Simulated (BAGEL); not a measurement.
**HF/3-21G (density fitting with qzvpp-jkfit) run of BGeH3ClF (SMILES F[B](Cl)[GeH3])**

Aim: the vertical singlet–triplet gap of BGeH3ClF at HF/3-21G (density fitting with qzvpp-jkfit), from 2 runs. 

Program for the calculation: BAGEL 1.2.2.

3 further runs of the same task are left out: 2 that didn't finish, 1 set aside as unsound or not needed.

### 1 The system as given

BGeH3ClF has 7 atoms, charge 0, and is taken as a singlet. As SMILES, `F[B](Cl)[GeH3]`. The shape is that of a PBE0-D4/def2-TZVP optimisation.

Bond lengths: F1–B2 1.315 Å, B2–Cl3 1.753 Å, B2–Ge4 2.074 Å, Ge4–H5 1.536 Å, Ge4–H6 1.536 Å, Ge4–H7 1.536 Å. Angles: F1–B2–Cl3 117.1°, F1–B2–Ge4 122.0°, Cl3–B2–Ge4 120.8°, B2–Ge4–H5 111.7°, B2–Ge4–H6 109.3°, B2–Ge4–H7 109.3°, H5–Ge4–H6 109.2°, H5–Ge4–H7 109.2°, H6–Ge4–H7 108.1°.

### 2 The energy at HF/3-21G (density fitting with qzvpp-jkfit)

input.json reads:

```json
{ "bagel": [

{
  "title": "molecule",
  "basis": "3-21g",
  "df_basis": "qzvpp-jkfit",
  "angstrom": true,
  "geometry": [
    { "atom": "F", "xyz": [    1.459300,   -1.647100,    0.372000 ] },
    { "atom": "B", "xyz": [    0.276900,   -1.076100,    0.436100 ] },
    { "atom": "Cl", "xyz": [   -0.998600,   -1.967600,    1.242900 ] },
    { "atom": "Ge", "xyz": [   -0.084700,    0.798500,   -0.374700 ] },
    { "atom": "H", "xyz": [    1.173300,    1.386400,   -1.030300 ] },
    { "atom": "H", "xyz": [   -0.565600,    1.746300,    0.734800 ] },
    { "atom": "H", "xyz": [   -1.199400,    0.691500,   -1.426500 ] }
  ]
},
{
  "title": "hf"
},
{
  "title": "print",
  "file": "orbitals.molden",
  "orbitals": true
}

]}
```

Run with:

```sh
BAGEL_NUM_THREADS=1 BAGEL input.json > input.out
```

What it wrote:

```text
* using 1 threads per process

  ===============================================================
  ===============================================================

  *** Geometry ***

  { "atom" : "F", "xyz" : [      2.757677,     -3.112568,      0.702978 ] },
  { "atom" : "B", "xyz" : [      0.523265,     -2.033534,      0.824110 ] },
  { "atom" : "Cl", "xyz" : [     -1.887081,     -3.718225,      2.348741 ] },
  { "atom" : "Ge", "xyz" : [     -0.160060,      1.508946,     -0.708080 ] },
  { "atom" : "H", "xyz" : [      2.217216,      2.619916,     -1.946985 ] },
  { "atom" : "H", "xyz" : [     -1.068829,      3.300029,      1.388571 ] },
  { "atom" : "H", "xyz" : [     -2.266538,      1.306746,     -2.695694 ] },

  Number of auxiliary basis functions:      600

  Since a DF basis is specified, we compute 2- and 3-index integrals:
    o Being stored without compression. Storage requirement is 0.017 GB

  Number of basis functions:       59
  Number of electrons      :       66

    * METHOD: MOLECULE                             0.26

  *** RHF ***

  === Nuclear Repulsion ===
   299.7447370448

      * DIIS with orbital gradients will be used.

  === RHF iteration (3-21g) ===
      0      -2647.78778339          0.01767843           0.08
      1      -2647.87032542          0.01074685           0.08
      2      -2647.89656950          0.00117609           0.08
      3      -2647.89742142          0.00028481           0.08
      4      -2647.89748086          0.00006531           0.08
      5      -2647.89748476          0.00001147           0.08
      6      -2647.89748491          0.00000314           0.08
      7      -2647.89748493          0.00000088           0.08
      8      -2647.89748493          0.00000022           0.08
      9      -2647.89748493          0.00000009           0.08
     10      -2647.89748493          0.00000002           0.08
     11      -2647.89748493          0.00000001           0.08
    * SCF iteration converged.

    * Permanent dipole moment:
           (   -0.159276,    -0.547849,     0.315135) a.u.

    * METHOD: HF                                   1.16

    * METHOD: PRINT                                0.01

  ===============================================================
```

Wall time 1.6 s (1 thread of Arm Neoverse V2, shared host).

### 3 The triplet, same level

hf.json reads:

```json
{ "bagel": [

{
  "title": "molecule",
  "basis": "3-21g",
  "df_basis": "qzvpp-jkfit",
  "angstrom": true,
  "geometry": [
    { "atom": "F", "xyz": [       1.459300,      -1.647100,       0.372000 ] },
    { "atom": "B", "xyz": [       0.276900,      -1.076100,       0.436100 ] },
    { "atom": "Cl", "xyz": [      -0.998600,      -1.967600,       1.242900 ] },
    { "atom": "Ge", "xyz": [      -0.084700,       0.798500,      -0.374700 ] },
    { "atom": "H", "xyz": [       1.173300,       1.386400,      -1.030300 ] },
    { "atom": "H", "xyz": [      -0.565600,       1.746300,       0.734800 ] },
    { "atom": "H", "xyz": [      -1.199400,       0.691500,      -1.426500 ] }
  ]
},

{ "title": "uhf", "nopen": 2 },

{ "title": "print", "file": "orbitals.molden", "orbitals": true }

]}
```

Run with:

```sh
BAGEL_NUM_THREADS=1 BAGEL hf.json > hf.out
```

What it wrote:

```text
* using 1 threads per process

  ===============================================================
  ===============================================================

  *** Geometry ***

  { "atom" : "F", "xyz" : [      2.757677,     -3.112568,      0.702978 ] },
  { "atom" : "B", "xyz" : [      0.523265,     -2.033534,      0.824110 ] },
  { "atom" : "Cl", "xyz" : [     -1.887081,     -3.718225,      2.348741 ] },
  { "atom" : "Ge", "xyz" : [     -0.160060,      1.508946,     -0.708080 ] },
  { "atom" : "H", "xyz" : [      2.217216,      2.619916,     -1.946985 ] },
  { "atom" : "H", "xyz" : [     -1.068829,      3.300029,      1.388571 ] },
  { "atom" : "H", "xyz" : [     -2.266538,      1.306746,     -2.695694 ] },

  Number of auxiliary basis functions:      600

  Since a DF basis is specified, we compute 2- and 3-index integrals:
    o Being stored without compression. Storage requirement is 0.017 GB

  Number of basis functions:       59
  Number of electrons      :       66

    * METHOD: MOLECULE                             0.26

  *** Open-shell HF ***

  === Nuclear Repulsion ===
   299.7447370448

      * DIIS with orbital gradients will be used.

  === UHF iteration (3-21g) ===
      0      -2647.59163238          0.03300819           0.16
      1      -2647.67853262          0.02086679           0.15
      2      -2647.69932853          0.01233794           0.15
      3      -2647.70867514          0.00113063           0.15
      4      -2647.70950028          0.00046242           0.16
      5      -2647.70965062          0.00019492           0.15
      6      -2647.70970437          0.00008118           0.15
      7      -2647.70971348          0.00004365           0.15
      8      -2647.70971628          0.00002071           0.15
      9      -2647.70971675          0.00000926           0.16
     10      -2647.70971685          0.00000530           0.15
     11      -2647.70971689          0.00000254           0.15
     12      -2647.70971689          0.00000145           0.15
     13      -2647.70971690          0.00000069           0.15
     14      -2647.70971690          0.00000038           0.15
     15      -2647.70971690          0.00000025           0.15
     16      -2647.70971690          0.00000015           0.15
     17      -2647.70971690          0.00000008           0.14
     18      -2647.70971690          0.00000003           0.14
     19      -2647.70971690          0.00000002           0.14
     20      -2647.70971690          0.00000001           0.14
    * SCF iteration converged.

    * S^2 (UHF) is 2.0104

    * Permanent dipole moment:
           (    0.110362,    -1.598186,     0.749664) a.u.

    * METHOD: UHF                                  3.36

    * METHOD: PRINT                                0.01

  ===============================================================
```

Wall time 3.9 s (1 thread of Arm Neoverse V2, shared host).

### 4 Summary of results

Level: HF/3-21G (density fitting with qzvpp-jkfit).

| quantity | value |
| --- | --- |
| singlet: total energy | -2647.89748 Eh |
| singlet: dipole moment | 1.66 D |
| singlet: HOMO energy | -11.66 eV |
| singlet: LUMO energy | 1.97 eV |
| singlet: HOMO–LUMO gap | 13.64 eV |
| triplet: total energy | -2647.70972 Eh |
| triplet: dipole moment | 4.50 D |
| triplet: ⟨S²⟩ | 2.010 |
| vertical energy of the triplet above the singlet | 5.109 eV |

In words: At this shape the triplet lies 5.11 eV (493 kJ/mol) above the singlet.
